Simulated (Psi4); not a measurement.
# CBrClF2 (SMILES FC(F)(Cl)Br): B3LYP/6-31G(d) (spherical functions)

What is the energy change on altering one bond length of CBrClF2 at B3LYP/6-31G* (spherical functions)? 

The results are computed with Psi4 1.11.

1 further run of the same task is left out (set aside as unsound or not needed).

## Step 1: The structure to begin with

CBrClF2 has 5 atoms, charge 0, and is taken as a singlet. As SMILES, `FC(F)(Cl)Br`. The coordinates come from a PBE0-D4/def2-TZVP relaxation.

Bond lengths: F1–C2 1.325 Å, C2–F3 1.325 Å, C2–Cl4 1.755 Å, C2–Br5 1.936 Å. Angles: F1–C2–F3 108.1°, F1–C2–Cl4 109.5°, F1–C2–Br5 109.1°, F3–C2–Cl4 109.5°, F3–C2–Br5 109.1°, Cl4–C2–Br5 111.6°.

## Step 2: Energy and gradient at B3LYP/6-31G(d) (spherical functions)

Contents of run.py:

```python
import psi4

psi4.set_memory(1600000000)
psi4.set_num_threads(1)
psi4.set_output_file('run.log', False)

mol = psi4.geometry("""
0 1
F     -1.109500     0.024800     0.813100
C     -0.019800    -0.087100     0.067100
F      0.823600    -0.897500     0.690400
Cl    -0.444800    -0.770600    -1.492300
Br     0.800400     1.656800    -0.119700
symmetry c1
no_reorient
no_com
""")

psi4.set_options({
    'puream': True,
    'e_convergence': 1e-09,
    'd_convergence': 1e-08,
    'scf_type': 'pk',
    'dft_radial_points': 99,
    'dft_spherical_points': 590,
})

E, wfn = psi4.gradient('b3lyp/6-31G*', return_wfn=True)
psi4.oeprop(wfn, 'LOWDIN_CHARGES', 'MAYER_INDICES', 'WIBERG_LOWDIN_INDICES')
print('gradient / Eh bohr^-1')
print(E.np.round(6))
print(f'energy = {wfn.energy():.10f} Eh')
```

Command:

```
$ python run.py
```

run.log:

```text
[...]
  Running in c1 symmetry.
[...]
  Nuclear repulsion =  442.820372606115654
[...]
  Multiplicity = 1
[...]
  Nalpha       = 38
  Nbeta        = 38
[...]
    Number of basis functions: 92
[...]
   @RKS iter   1: -3271.48036548585742   -1.14183e+00   1.64146e-02 DIIS/ADIIS
[...]
   @RKS iter  11: -3271.82805129233520   -8.18545e-12   6.65432e-09 DIIS
[...]
    Orbital Energies [Eh]
    ---------------------
    Doubly Occupied:
       1A   -482.843372     2A   -101.559047     3A    -62.539511
       4A    -56.359048     5A    -56.354979     6A    -56.354945
       7A    -24.755503     8A    -24.755467     9A    -10.466644
      10A     -9.493944    11A     -8.736841    12A     -7.257456
      13A     -7.246646    14A     -7.246623    15A     -6.567775
      16A     -6.553439    17A     -6.553363    18A     -2.661616
      19A     -2.657543    20A     -2.657495    21A     -2.646138
      22A     -2.646135    23A     -1.323163    24A     -1.255210
      25A     -0.906247    26A     -0.824264    27A     -0.690188
      28A     -0.607377    29A     -0.573415    30A     -0.565465
      31A     -0.473282    32A     -0.457829    33A     -0.448096
      34A     -0.389274    35A     -0.360165    36A     -0.353553
[...]
  @RKS Final Energy: -3271.82805129233520
   => Energetics <=
    Nuclear Repulsion Energy =            442.8203726061156544
    One-Electron Energy =               -5428.7976043651688087
    Two-Electron Energy =                1831.6590043826979581
    DFT Exchange-Correlation Energy =    -117.5098239159803626
    Empirical Dispersion Energy =           0.0000000000000000
    VV10 Nonlocal Energy =                  0.0000000000000000
    Total Energy =                      -3271.8280512923352035
[...]
 Multipole Moments:
 ------------------------------------------------------------------------------------
     Multipole            Electronic (a.u.)      Nuclear  (a.u.)        Total (a.u.)
 ------------------------------------------------------------------------------------
 L = 1.  Multiply by 2.5417464519 to convert [e a0] to [Debye]
 Dipole X            :        -33.5520188           33.5624809            0.0104621
 Dipole Y            :        -68.9655337           68.9956016            0.0300679
 Dipole Z            :         29.4659751          -29.5260258           -0.0600507
 Magnitude           :                                                    0.0679678
[...]
  -Total Gradient:
     Atom            X                  Y                   Z
    ------   -----------------  -----------------  -----------------
       1        0.008738742056    -0.001657346624    -0.005145242386
       2       -0.000269498898    -0.000191995250    -0.002382996810
       3       -0.007252966966     0.005964554871    -0.004127379720
       4        0.003660415270     0.006111401432     0.011644775907
       5       -0.004867851818    -0.010209247839     0.000020093177
[...]
```

On the terminal:

```text
gradient / Eh bohr^-1
[[ 8.7390e-03 -1.6570e-03 -5.1450e-03]
 [-2.6900e-04 -1.9200e-04 -2.3830e-03]
 [-7.2530e-03  5.9650e-03 -4.1270e-03]
 [ 3.6600e-03  6.1110e-03  1.1645e-02]
 [-4.8680e-03 -1.0209e-02  2.0000e-05]]
energy = -3271.8280512923 Eh
```

Run time: 17 s. Hardware: 1 thread of Intel Xeon Platinum 8488C (Sapphire Rapids), shared host; peak memory 0.9 GiB.

## Step 3: The distorted shape: a single-point energy at B3LYP/6-31G(d) (spherical functions)

Contents of job.json:

```json
{
  "schema_name": "qcschema_input",
  "schema_version": 1,
  "molecule": {
    "schema_name": "qcschema_molecule",
    "schema_version": 2,
    "symbols": ["F", "C", "F", "Cl", "Br"],
    "geometry": [-2.71438938, 0.11029953, 1.95943434, -0.03741658, -0.16459515, 0.12680062, 1.55637844, -1.6960292, 1.30466692, -0.84055018, -1.45622295, -2.8200383, 1.51253679, 3.13089824, -0.22620022],
    "molecular_charge": 0,
    "molecular_multiplicity": 1,
    "fix_symmetry": "c1"
  },
  "driver": "energy",
  "model": {
    "method": "b3lyp",
    "basis": "6-31G*"
  },
  "keywords": {
    "puream": true,
    "e_convergence": 1e-09,
    "d_convergence": 1e-08,
    "scf_type": "pk",
    "dft_radial_points": 99,
    "dft_spherical_points": 590
  }
}
```

Command:

```
$ psi4 --qcschema job.json -n 1 --memory 1600MB
```

stdout:

```text
[...]
  Running in c1 symmetry.
[...]
  Nuclear repulsion =  425.321505206618269
[...]
  Multiplicity = 1
[...]
  Nalpha       = 38
  Nbeta        = 38
[...]
    Number of basis functions: 92
[...]
   @RKS iter   1: -3271.39819594455230   -1.44048e+00   1.66388e-02 DIIS/ADIIS
[...]
   @RKS iter  13: -3271.77643383086934   -1.36424e-12   4.87640e-09 DIIS
[...]
    Orbital Energies [Eh]
    ---------------------
    Doubly Occupied:
       1A   -482.861746     2A   -101.579504     3A    -62.557456
       4A    -56.377248     5A    -56.372920     6A    -56.372786
       7A    -24.781302     8A    -24.679116     9A    -10.473639
      10A     -9.513170    11A     -8.754492    12A     -7.277053
      13A     -7.266006    14A     -7.265606    15A     -6.585993
      16A     -6.570905    17A     -6.570521    18A     -2.679651
      19A     -2.675465    20A     -2.675179    21A     -2.663240
      22A     -2.663235    23A     -1.308654    24A     -1.121705
      25A     -0.921208    26A     -0.835031    27A     -0.686056
      28A     -0.564935    29A     -0.552679    30A     -0.549473
      31A     -0.434291    32A     -0.429193    33A     -0.382959
      34A     -0.373244    35A     -0.368639    36A     -0.357918
[...]
  @RKS Final Energy: -3271.77643383086934
   => Energetics <=
    Nuclear Repulsion Energy =            425.3215052066182693
    One-Electron Energy =               -5393.8016631248083286
    Two-Electron Energy =                1814.1000368851703115
    DFT Exchange-Correlation Energy =    -117.3963127978493475
    Empirical Dispersion Energy =           0.0000000000000000
    VV10 Nonlocal Energy =                  0.0000000000000000
    Total Energy =                      -3271.7764338308697916
[...]
 Multipole Moments:
 ------------------------------------------------------------------------------------
     Multipole            Electronic (a.u.)      Nuclear  (a.u.)        Total (a.u.)
 ------------------------------------------------------------------------------------
 L = 1.  Multiply by 2.5417464519 to convert [e a0] to [Debye]
 Dipole X            :          3.8710734           -3.3111340            0.5599394
 Dipole Y            :          6.5824188           -6.5157430            0.0666757
 Dipole Z            :          0.6723798           -1.1737991           -0.5014193
 Magnitude           :                                                    0.7545854
[...]
```

The result, in JSON:

```text
{
 "driver": "energy",
 "model": {
  "method": "b3lyp",
  "basis": "6-31G*"
 },
 "success": true,
 "return_result": -3271.7764338308693,
 "properties": {
  "calcinfo_nbasis": 92,
  "calcinfo_nmo": 92,
  "calcinfo_nalpha": 38,
  "calcinfo_nbeta": 38,
  "calcinfo_natom": 5,
  "nuclear_repulsion_energy": 425.32150520661827,
  "return_energy": -3271.7764338308693,
  "scf_one_electron_energy": -5393.801663124808,
  "scf_two_electron_energy": 1814.1000368851703,
  "scf_xc_energy": -117.39631279784935,
  "scf_dipole_moment": [0.5599394459914278, 0.0666757467550676, -0.501419306642592],
  "scf_total_energy": -3271.7764338308693,
  "scf_iterations": 13
 }
}
```

Wall time 9.9 s (1 thread of Intel Xeon Platinum 8488C (Sapphire Rapids), shared host); peak memory 0.9 GiB.

## Step 4: Results

Level: B3LYP/6-31G* (spherical functions).

| quantity | value |
| --- | --- |
| first shape: total energy | -3271.82805 Eh |
| first shape: dipole moment | 0.17 D |
| first shape: HOMO energy | -8.46 eV |
| first shape: LUMO energy | -1.51 eV |
| first shape: HOMO–LUMO gap | 6.95 eV |
| first shape: largest force on an atom | 0.702 eV/Å |
| distorted shape: total energy | -3271.77643 Eh |
| distorted shape: dipole moment | 1.92 D |
| distorted shape: HOMO energy | -8.79 eV |
| distorted shape: LUMO energy | -2.52 eV |
| distorted shape: HOMO–LUMO gap | 6.27 eV |
| energy change with the F1–C2 bond stretched from 1.325 to 1.723 Å | 1.405 eV |

In words: With the F1–C2 bond stretched from 1.325 to 1.723 Å the energy rises by 1.40 eV (136 kJ/mol). The first shape isn't relaxed at this level, so the change isn't measured from a minimum. The largest force (first shape) is 0.70 eV/Å: the shape isn't a stationary point for this species at this level.
